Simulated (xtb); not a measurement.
# A workflow on C2H8NSi (SMILES [CH2]CN[SiH3]), part 2 of 3

xtb 6.7.1 later snapshot.

**3. BNH2ClF: a geometry optimisation at GFN1-xTB (run 2)**

Contents of .CHRG:

```
0
```

Contents of .UHF:

```
0
```

Contents of start.xyz:

```xyz
6
start
N      0.00380     0.77070     0.02550
B      0.05490    -0.61540     0.06270
F      0.56480    -1.24570     1.11460
Cl    -0.55260    -1.58880    -1.27920
H     -0.37440     1.27890    -0.75260
H      0.34580     1.33650     0.78280
```

Run with:

```sh
$ xtb start.xyz --gfn 1 --opt tight > start.out
```

Log:

```text
* xtb version 6.7.1
   ID    Z sym.   atoms
    1    7 N      1
    2    5 B      2
    3    9 F      3
    4   17 Cl     4
    5    1 H      5, 6

           -------------------------------------------------
          |                Calculation Setup                |
           -------------------------------------------------

          program call               : xtb start.xyz --gfn 1 --opt tight
          coordinate file            : start.xyz
          omp threads                :                     1

           -------------------------------------------------
          |                 G F N 1 - x T B                 |
           -------------------------------------------------

      * Hamiltonian:
        H0-scaling (s, p, d)           1.850000    2.250000    2.000000
        zeta-weighting                 0.000000
      * Dispersion:
        s8                             2.400000
        a1                             0.630000
        a2                             5.000000
        s9                             0.000000
      * Repulsion:
        kExp                           1.500000
        rExp                           1.000000
      * Coulomb:
        alpha                          2.000000
        third order                    atomic
        anisotropic                    false
      * Halogen bond correction:
        rad-scale                      1.300000
        damping                        0.440000

          ...................................................
          :                      SETUP                      :
          :.................................................:
          :  # basis functions                  26          :
          :  # atomic orbitals                  25          :
          :  # shells                           13          :
          :  # electrons                        24          :
          :  # halogen bonds                     1          :
          :  max. iterations                   250          :
          :  Hamiltonian                  GFN1-xTB          :
          :  restarted?                      false          :
          :  GBSA solvation                  false          :
          :  PC potential                    false          :
          :  electronic temp.          300.0000000     K    :
          :  accuracy                    1.0000000          :
          :  -> integral cutoff          0.2500000E+02      :
          :  -> integral neglect         0.1000000E-07      :
          :  -> SCF convergence          0.1000000E-05 Eh   :
          :  -> wf. convergence          0.2000000E-04 e    :
          :  Broyden damping             0.4000000          :
          :  net charge                          0          :
          :  unpaired electrons                  0          :
          ...................................................

 iter      E             dE          RMSdq      gap      omega  full diag
   1    -15.2460299 -0.152460E+02  0.753E+00    7.51       0.0  T
   2    -15.2984122 -0.523822E-01  0.429E+00    6.73       1.0  T
   3    -15.2988108 -0.398573E-03  0.130E+00    6.63       1.0  T
[... 7 lines of this table left out ...]
  11    -15.2993053 -0.223821E-12  0.741E-07    6.70   55081.1  T

   *** convergence criteria satisfied after 11 iterations ***

         #    Occupation            Energy/Eh            Energy/eV
      -------------------------------------------------------------
         1        2.0000           -0.9081005             -24.7107
       ...           ...                  ...                  ...
         6        2.0000           -0.5676982             -15.4479
         7        2.0000           -0.5604807             -15.2515
         8        2.0000           -0.5413904             -14.7320
[... 8 lines of this table left out ...]
        17                         -0.0418886              -1.1398
       ...                                ...                  ...
        25                          0.6325870              17.2136
      -------------------------------------------------------------
                  HL-Gap            0.2462526 Eh            6.7009 eV
             Fermi-level           -0.3298836 Eh           -8.9766 eV

 SCC (total)                   0 d,  0 h,  0 min,  0.004 sec
 SCC setup                      ...        0 min,  0.000 sec (  1.577%)
 Dispersion                     ...        0 min,  0.000 sec (  0.683%)
 classical contributions        ...        0 min,  0.000 sec (  0.206%)
 integral evaluation            ...        0 min,  0.001 sec ( 22.533%)
 iterations                     ...        0 min,  0.001 sec ( 38.241%)
 molecular gradient             ...        0 min,  0.001 sec ( 33.631%)
 printout                       ...        0 min,  0.000 sec (  2.812%)

[... 3 lines left out ...]
         :: total energy             -15.205346415777 Eh    ::
[... 31 lines left out ...]
          :   energy convergence         0.1000000E-05 Eh   :
          :   grad. convergence          0.8000000E-03 Eh/α :
[... 26 lines left out ...]
 * total energy  :   -15.2053464 Eh     change        0.7105427E-14 Eh
[... 18 lines left out ...]
 * total energy  :   -15.2055261 Eh     change       -0.1796992E-03 Eh
[... 18 lines left out ...]
 * total energy  :   -15.2056570 Eh     change       -0.1308897E-03 Eh
[... 16 lines left out ...]
 * total energy  :   -15.2056628 Eh     change       -0.5797062E-05 Eh
[... 16 lines left out ...]
 * total energy  :   -15.2056643 Eh     change       -0.1461242E-05 Eh
[... 16 lines left out ...]
 * total energy  :   -15.2056654 Eh     change       -0.1132805E-05 Eh
[... 16 lines left out ...]
 * total energy  :   -15.2056659 Eh     change       -0.4629672E-06 Eh
[... 4 lines left out ...]
   *** GEOMETRY OPTIMIZATION CONVERGED AFTER 7 ITERATIONS ***
[... 2 lines left out ...]
 total energy gain   :        -0.0003194 Eh       -0.2005 kcal/mol
[... 15 lines left out ...]
 final structure:
[... 28 lines left out ...]
          |                Final Singlepoint                |
[... 19 lines left out ...]
          :  -> SCF convergence          0.1000000E-05 Eh   :
          :  -> wf. convergence          0.2000000E-04 e    :
[... 5 lines left out ...]
 iter      E             dE          RMSdq      gap      omega  full diag
   1    -15.3001742 -0.153002E+02  0.295E-06    6.69       0.0  T
   2    -15.3001742 -0.426326E-13  0.133E-06    6.69   30774.6  T
   3    -15.3001742 -0.710543E-14  0.118E-07    6.69  100000.0  T

   *** convergence criteria satisfied after 3 iterations ***

         #    Occupation            Energy/Eh            Energy/eV
      -------------------------------------------------------------
         1        2.0000           -0.9111628             -24.7940
       ...           ...                  ...                  ...
         6        2.0000           -0.5639557             -15.3460
         7        2.0000           -0.5553513             -15.1119
         8        2.0000           -0.5374995             -14.6261
[... 8 lines of this table left out ...]
        17                         -0.0461055              -1.2546
       ...                                ...                  ...
        25                          0.6356032              17.2956
      -------------------------------------------------------------
                  HL-Gap            0.2456766 Eh            6.6852 eV
             Fermi-level           -0.3296940 Eh           -8.9714 eV

 SCC (total)                   0 d,  0 h,  0 min,  0.003 sec
 SCC setup                      ...        0 min,  0.000 sec (  1.556%)
 Dispersion                     ...        0 min,  0.000 sec (  0.543%)
 classical contributions        ...        0 min,  0.000 sec (  0.349%)
 integral evaluation            ...        0 min,  0.001 sec ( 31.518%)
 iterations                     ...        0 min,  0.000 sec ( 12.311%)
 molecular gradient             ...        0 min,  0.001 sec ( 49.384%)
 printout                       ...        0 min,  0.000 sec (  3.833%)

         :::::::::::::::::::::::::::::::::::::::::::::::::::::
         ::                     SUMMARY                     ::
         :::::::::::::::::::::::::::::::::::::::::::::::::::::
         :: total energy             -15.205665858777 Eh    ::
         :: gradient norm              0.000114644931 Eh/a0 ::
         :: HOMO-LUMO gap              6.685200636910 eV    ::
         ::.................................................::
         :: SCC energy               -15.300174152648 Eh    ::
         :: -> electrostatic           0.038978289180 Eh    ::
         :: repulsion energy           0.095919554413 Eh    ::
         :: dispersion energy         -0.001411260543 Eh    ::
         :: halogen bond corr.         0.000000000000 Eh    ::
         :: add. restraining           0.000000000000 Eh    ::
         :: total charge              -0.000000000000 e     ::
         :::::::::::::::::::::::::::::::::::::::::::::::::::::

           -------------------------------------------------
          |                Property Printout                |
           -------------------------------------------------

    * Orbital Energies and Occupations

         #    Occupation            Energy/Eh            Energy/eV
      -------------------------------------------------------------
         1        2.0000           -0.9111628             -24.7940
         2        2.0000           -0.8416851             -22.9034
         3        2.0000           -0.7851938             -21.3662
[... 19 lines of this table left out ...]
        23                          0.4149853              11.2923
       ...                                ...                  ...
        25                          0.6356032              17.2956
      -------------------------------------------------------------
                  HL-Gap            0.2456766 Eh            6.6852 eV
             Fermi-level           -0.3296940 Eh           -8.9714 eV

  Mulliken/CM5 charges         n(s)   n(p)   n(d)
     1     -0.48474 -0.87368   1.423  4.061  0.000
     2      0.55443  0.41497   0.822  1.624  0.000
     3     -0.31286 -0.26102   1.802  5.511  0.000
     4     -0.21278 -0.13443   1.928  5.301 -0.016
     5      0.22351  0.42253   0.776  0.000  0.000
     6      0.23243  0.43163   0.768  0.000  0.000

Wiberg/Mayer (AO) data.
largest (>0.10) Wiberg bond orders for each atom

 ---------------------------------------------------------------------------
     #   Z sym  total        # sym  WBO       # sym  WBO       # sym  WBO
 ---------------------------------------------------------------------------
     1   7      3.231 --     2      1.293     5      0.925     6      0.920
     2   5      3.325 --     1      1.293     4      1.024     3      0.987
     3   9      1.090 --     2      0.987
     4  17      1.125 --     2      1.024
     5   1      0.955 --     1      0.925
     6   1      0.948 --     1      0.920
 ---------------------------------------------------------------------------

Topologies differ in total number of bonds
Writing topology from bond orders to xtbtopo.mol

 dipole moment from electron density (au)
     X       Y       Z
  -0.0347   1.3929  -0.0015  total (Debye):    3.542

           -------------------------------------------------
          |                Geometry Summary                 |
           -------------------------------------------------

      molecular mass/u    :       81.2849535
   center of mass at/Å    :       -0.1013796      -0.9025881      -0.2843963
  moments of inertia/u·Å² :        0.5072388E+02   0.1108394E+03   0.1615633E+03
rotational constants/cm⁻¹ :        0.3323411E+00   0.1520906E+00   0.1043407E+00

 * 5 selected distances

     #   Z          #   Z                                           value/Å
     1   7          2   5                                         1.3869581
     2   5          3   9                                         1.3421434
     2   5          4  17                                         1.7489363 (max)
     1   7          5   1                                         1.0013810 (min)
     1   7          6   1                                         1.0024042

 * 4 distinct bonds (by element types)

   Z      Z             #   av. dist./Å        max./Å        min./Å
   1 H    7 N           2     1.0018926     1.0024042     1.0013810
   5 B    7 N           1     1.3869581     1.3869581     1.3869581
   5 B    9 F           1     1.3421434     1.3421434     1.3421434
   5 B   17 Cl          1     1.7489363     1.7489363     1.7489363

optimized geometry written to: xtbopt.xyz

           -------------------------------------------------
          | TOTAL ENERGY              -15.205665858777 Eh   |
          | GRADIENT NORM               0.000114644931 Eh/α |
          | HOMO-LUMO GAP               6.685200636910 eV   |
           -------------------------------------------------

------------------------------------------------------------------------
------------------------------------------------------------------------
 total:
 * wall-time:     0 d,  0 h,  0 min,  0.031 sec
 *  cpu-time:     0 d,  0 h,  0 min,  0.031 sec
 * ratio c/w:     1.000 speedup
 SCF:
 * wall-time:     0 d,  0 h,  0 min,  0.004 sec
 *  cpu-time:     0 d,  0 h,  0 min,  0.004 sec
 * ratio c/w:     1.000 speedup
 ANC optimizer:
 * wall-time:     0 d,  0 h,  0 min,  0.023 sec
 *  cpu-time:     0 d,  0 h,  0 min,  0.023 sec
 * ratio c/w:     1.000 speedup
```

Standard error:

```text
normal termination of xtb
```

It also wrote xtbopt.xyz:

```text
6
 energy: -15.205665858777 gnorm: 0.000114644931 xtb: 6.7.1
N            0.00224830912075        0.77035794674108        0.02247538276173
B            0.04388477413629       -0.61586889254570        0.03962307127530
F            0.56603596975251       -1.21946806966063        1.11868509477236
Cl          -0.54945428992806       -1.60661953564987       -1.27382261630040
H           -0.37084641283157        1.29587727569380       -0.74394064232648
H            0.35043164975008        1.31192127542132        0.79077970981748
```

Wall time 0.042 s (1 thread of Arm Neoverse V1, shared host).

Step by step:

```
step  energy from the first frame kept (eV)
   0                                 0.0000
   1                                -0.0049
   2                                -0.0085
   3                                -0.0086
   4                                -0.0086
   5                                -0.0087
   6                                -0.0087
```

After the run. Bond lengths: N1–B2 1.387 Å, B2–F3 1.342 Å, B2–Cl4 1.749 Å, N1–H5 1.001 Å, N1–H6 1.002 Å. Angles: N1–B2–F3 118.1°, N1–B2–Cl4 123.1°, F3–B2–Cl4 118.8°, B2–N1–H5 123.0°, B2–N1–H6 121.3°, H5–N1–H6 115.6°.

(Continued in part 3 of 3.)
